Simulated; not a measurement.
# CH5O2Si radical: two torsions

How does the energy of CH₅O₂Si, SMILES C[Si](O)O, spin multiplicity 2 change over two coordinates at once? A grid of runs gives the map.

Program: an electronic-structure code. Level of theory: UKS CAM-B3LYP-D4/def2-SVP. These are calculated values, not measurements.

### Step 1. Starting geometry

SMILES `C[Si](O)O`, 9 atoms, charge 0, spin multiplicity 2.

Atoms are counted from 1 here; the program's logs count them from 0.

Bond lengths: C1–Si2 1.890 Å, C1–H5 1.108 Å, C1–H6 1.108 Å, C1–H7 1.111 Å, Si2–O3 1.684 Å, Si2–O4 1.697 Å, O3–H8 0.974 Å, O4–H9 0.974 Å. Angles: Si2–C1–H5 110.5°, Si2–C1–H6 111.1°, Si2–C1–H7 108.6°, H5–C1–H6 108.7°, H5–C1–H7 108.8°, H6–C1–H7 109.0°, C1–Si2–O3 104.6°, C1–Si2–O4 112.0°, O3–Si2–O4 106.5°, Si2–O3–H8 114.0°, Si2–O4–H9 113.9°.

Coordinates:

```xyz
9
charge 0, multiplicity 2
C    -0.75094    0.49745   -0.97426
Si    0.68673    0.06220    0.17246
O     0.99399   -1.56587   -0.13151
O     0.24922    0.17210    1.80810
H    -0.47458    0.31329   -2.03137
H    -1.04144    1.56070   -0.86311
H    -1.61919   -0.14473   -0.71357
H     1.60380   -1.97931    0.50609
H     0.44093    1.03776    2.21017
```

This geometry comes from a loose relaxation at PBE in a small basis, which is not shown.

### Step 2. The minimum at this level

input.yaml reads:

```yaml
crystal:
  periodic: [false, false, false]
  atoms:
    - { symbol: C, position_ang: [-0.750942, 0.497447, -0.974256] }
    - { symbol: Si, position_ang: [0.686731, 0.062204, 0.17246] }
    - { symbol: O, position_ang: [0.993985, -1.565865, -0.131506] }
    - { symbol: O, position_ang: [0.249218, 0.172099, 1.8081] }
    - { symbol: H, position_ang: [-0.474585, 0.313291, -2.031374] }
    - { symbol: H, position_ang: [-1.041435, 1.560704, -0.863114] }
    - { symbol: H, position_ang: [-1.619192, -0.144727, -0.713568] }
    - { symbol: H, position_ang: [1.603796, -1.979314, 0.506092] }
    - { symbol: H, position_ang: [0.440926, 1.037761, 2.210167] }
magnetization:
  spin_polarized: true
  initial_magnetization: 1
basis:
  gaussian: { orbitals: def2-SVP }
hamiltonian:
  xc: { name: CAM-B3LYP }
  dispersion: d4
output:
  forces: true
relax:
  f_tol: 0.003
  max_steps: 120
```

Launch:

```console
$ dft run input.yaml --threads 1 --pin off --max-ram 2560MiB --backend cpu --events-out ev --progress --plain --runs-dir out
```

Output:

```text
Warning: RAYON_NUM_THREADS=1 ignored (pool sized by the plan → 1); use --threads N
The last accepted step is kept in <dir> (removed where the run ends without a failure and the disk answers)
Engine: dft, aarch64-unknown-linux-gnu
Functional definition: CAM-B3LYP
  parameter alpha = 0.19
  parameter beta = 0.46
  parameter omega = 0.33/bohr
  parameter ac = 0.81
  exchange = (1 - alpha - beta)*b88_x + beta*b88_x_sr(omega) + alpha*exact_x + beta*exact_x_lr(omega)
  correlation = (1 - ac)*vwn5_c + ac*lyp_c
884 factors; integrals over basis functions are off by at most 4.1e-4 eV
301 factors; integrals over basis functions are off by at most 9.1e-7 eV
mean field evaluation 1: about -13073.9876 eV, gradient 4.9e1 eV
mean field evaluation 2: about -13069.8151 eV, gradient 6.0e1 eV
mean field evaluation 4: about -13082.9528 eV, gradient 1.7e0 eV
mean field evaluation 8: about -13082.9763 eV, gradient 8.9e-2 eV
mean field evaluation 16: about -13082.9764 eV, gradient 1.3e-4 eV
mean field -13082.97642173 eV, -480.7905155385 hartree, gradient 5.1e-5 eV, S^2 0.751904; 0 other end points of the search recorded, 0 dependent functions left out
the calculation of the forces begins
reference -13082.97652910 eV, -480.7905194845 hartree; 21, 20 occupied and 64, 65 virtual orbitals, 884 factors
relax step   1: F+E_penalty+E_count = -13083.10848110 eV  Δ(F+E_penalty+E_count) = +0.000e0 eV  max|allowed force component| = 5.870e-1 eV/Å  Δτ_max = 0.0000 Å  (29 SCF iters, accepted)
these checks for a lower state are left out or cut short: starts, cluster_reference, orbital_swaps, neighbouring_geometries, increment
884 factors; integrals over basis functions are off by at most 4.1e-4 eV
301 factors; integrals over basis functions are off by at most 8.8e-7 eV
mean field -13082.99695147 eV, -480.7912699928 hartree, gradient 3.2e-5 eV, S^2 0.751817; 0 other end points of the search recorded, 0 dependent functions left out
the calculation of the forces begins
reference -13082.99705834 eV, -480.7912739202 hartree; 21, 20 occupied and 64, 65 virtual orbitals, 884 factors
relax step   2: F+E_penalty+E_count = -13083.12923004 eV  Δ(F+E_penalty+E_count) = -2.075e-2 eV  max|allowed force component| = 3.586e-1 eV/Å  Δτ_max = 0.0126 Å  (28 SCF iters, accepted)
these checks for a lower state are left out or cut short: starts, cluster_reference, orbital_swaps, neighbouring_geometries, increment
884 factors; integrals over basis functions are off by at most 4.0e-4 eV
301 factors; integrals over basis functions are off by at most 8.7e-7 eV
mean field -13083.00364808 eV, -480.7915160885 hartree, gradient 3.1e-5 eV, S^2 0.751754; 0 other end points of the search recorded, 0 dependent functions left out
the calculation of the forces begins
reference -13083.00375456 eV, -480.7915200015 hartree; 21, 20 occupied and 64, 65 virtual orbitals, 884 factors
relax step   3: F+E_penalty+E_count = -13083.13634290 eV  Δ(F+E_penalty+E_count) = -7.113e-3 eV  max|allowed force component| = 6.405e-2 eV/Å  Δτ_max = 0.0156 Å  (28 SCF iters, accepted)
these checks for a lower state are left out or cut short: starts, cluster_reference, orbital_swaps, neighbouring_geometries, increment
884 factors; integrals over basis functions are off by at most 4.0e-4 eV
301 factors; integrals over basis functions are off by at most 8.7e-7 eV
mean field evaluation 32: about -13083.0047 eV, gradient 7.9e-4 eV
mean field -13083.00470668 eV, -480.7915549915 hartree, gradient 2.5e-5 eV, S^2 0.751740; 0 other end points of the search recorded, 0 dependent functions left out
the calculation of the forces begins
reference -13083.00481318 eV, -480.7915589053 hartree; 21, 20 occupied and 64, 65 virtual orbitals, 884 factors
relax step   4: F+E_penalty+E_count = -13083.13731652 eV  Δ(F+E_penalty+E_count) = -9.736e-4 eV  max|allowed force component| = 4.659e-2 eV/Å  Δτ_max = 0.0062 Å  (26 SCF iters, accepted)
these checks for a lower state are left out or cut short: starts, cluster_reference, orbital_swaps, neighbouring_geometries, increment
884 factors; integrals over basis functions are off by at most 4.0e-4 eV
301 factors; integrals over basis functions are off by at most 8.8e-7 eV
mean field -13083.00560657 eV, -480.7915880616 hartree, gradient 2.9e-5 eV, S^2 0.751742; 0 other end points of the search recorded, 0 dependent functions left out
the calculation of the forces begins
reference -13083.00571309 eV, -480.7915919763 hartree; 21, 20 occupied and 64, 65 virtual orbitals, 884 factors
relax step   5: F+E_penalty+E_count = -13083.13819305 eV  Δ(F+E_penalty+E_count) = -8.765e-4 eV  max|allowed force component| = 2.554e-2 eV/Å  Δτ_max = 0.0104 Å  (28 SCF iters, accepted)
these checks for a lower state are left out or cut short: starts, cluster_reference, orbital_swaps, neighbouring_geometries, increment
884 factors; integrals over basis functions are off by at most 4.0e-4 eV
301 factors; integrals over basis functions are off by at most 8.8e-7 eV
mean field -13083.00582568 eV, -480.7915961139 hartree, gradient 1.6e-5 eV, S^2 0.751749; 0 other end points of the search recorded, 0 dependent functions left out
the calculation of the forces begins
reference -13083.00593222 eV, -480.7916000290 hartree; 21, 20 occupied and 64, 65 virtual orbitals, 884 factors
relax step   6: F+E_penalty+E_count = -13083.13844249 eV  Δ(F+E_penalty+E_count) = -2.494e-4 eV  max|allowed force component| = 8.147e-3 eV/Å  Δτ_max = 0.0077 Å  (26 SCF iters, accepted)
these checks for a lower state are left out or cut short: starts, cluster_reference, orbital_swaps, neighbouring_geometries, increment
884 factors; integrals over basis functions are off by at most 4.0e-4 eV
301 factors; integrals over basis functions are off by at most 8.8e-7 eV
mean field -13083.00582813 eV, -480.7915962040 hartree, gradient 2.8e-5 eV, S^2 0.751750; 0 other end points of the search recorded, 0 dependent functions left out
the calculation of the forces begins
reference -13083.00593466 eV, -480.7916001190 hartree; 21, 20 occupied and 64, 65 virtual orbitals, 884 factors
relax step   7: F+E_penalty+E_count = -13083.13845014 eV  Δ(F+E_penalty+E_count) = -7.646e-6 eV  max|allowed force component| = 2.226e-3 eV/Å  Δτ_max = 0.0010 Å  (23 SCF iters, accepted)
884 factors; integrals over basis functions are off by at most 4.0e-4 eV
301 factors; integrals over basis functions are off by at most 8.8e-7 eV
mean field evaluation 64: about -13083.0058 eV, gradient 2.1e-3 eV
mean field -13083.00582813 eV, -480.7915962040 hartree, gradient 2.8e-5 eV, S^2 0.751750; 1 other end points of the search recorded, 0 dependent functions left out
the calculation of the forces begins
reference -13083.00593466 eV, -480.7916001190 hartree; 21, 20 occupied and 64, 65 virtual orbitals, 884 factors
Total energy: -13083.13855667 eV, -480.7964738878 hartree
Atom 0 at    -0.744580     0.493597    -0.966222 Å, force    -0.001207     0.000592    -0.001721 eV/Å
Atom 1 at     0.682413     0.060224     0.168049 Å, force     0.000096    -0.000926     0.001937 eV/Å
Atom 2 at     0.994898    -1.545139    -0.121720 Å, force    -0.002226    -0.000257     0.000494 eV/Å
Atom 3 at     0.266018     0.186115     1.782844 Å, force     0.000824     0.000053    -0.000176 eV/Å
Atom 4 at    -0.471564     0.316429    -2.016510 Å, force     0.000388     0.000418     0.000061 eV/Å
Atom 5 at    -1.043301     1.545916    -0.855076 Å, force     0.001275    -0.000227     0.000314 eV/Å
Atom 6 at    -1.605618    -0.146880    -0.715001 Å, force     0.000494    -0.000915     0.000754 eV/Å
Atom 7 at     1.584272    -1.990669     0.496737 Å, force     0.001092     0.001178    -0.001003 eV/Å
Atom 8 at     0.425965     1.034007     2.209900 Å, force    -0.000738     0.000085    -0.000660 eV/Å
Dipole moment:     0.135797     0.267113     0.168031 e Å
```

Wall time 41 s (1 thread of Arm Neoverse V1, shared host); peak memory 0.25 GiB.

Step by step:

```
step  energy from step 1 (eV)  largest force component (eV/Å)
   1                   0.0000                          0.5870
   2                  -0.0207                          0.3586
   3                  -0.0279                          0.0640
   4                  -0.0288                          0.0466
   5                  -0.0297                          0.0255
   6                  -0.0300                          0.0081
   7                  -0.0300                          0.0022
```

Distances of close pairs at the start and the end, largest changes first:

```
  bond  before (Å)  after (Å)  change (Å)
Si2–O4       1.697      1.672      -0.024
Si2–O3       1.684      1.661      -0.023
C1–Si2       1.890      1.874      -0.016
 O3–H8       0.974      0.964      -0.011
 O4–H9       0.974      0.963      -0.011
 C1–H7       1.111      1.102      -0.009
 C1–H5       1.108      1.100      -0.008
 C1–H6       1.108      1.100      -0.008
```

### Step 3. The grid

The axes are (1) dihedral C1–Si2–O3–H8: 12 values from −180 to 150 °, periodic; (2) dihedral C1–Si2–O4–H9: 12 values from −180 to 150 °, periodic.

Nothing else is relaxed (all other coordinates rigid). Energies count from the relaxed molecule at the same level. Points are written as (first, second).

Below, 3 of the grid's runs; all are launched alike.

(Part 1 of 2 ends here.)
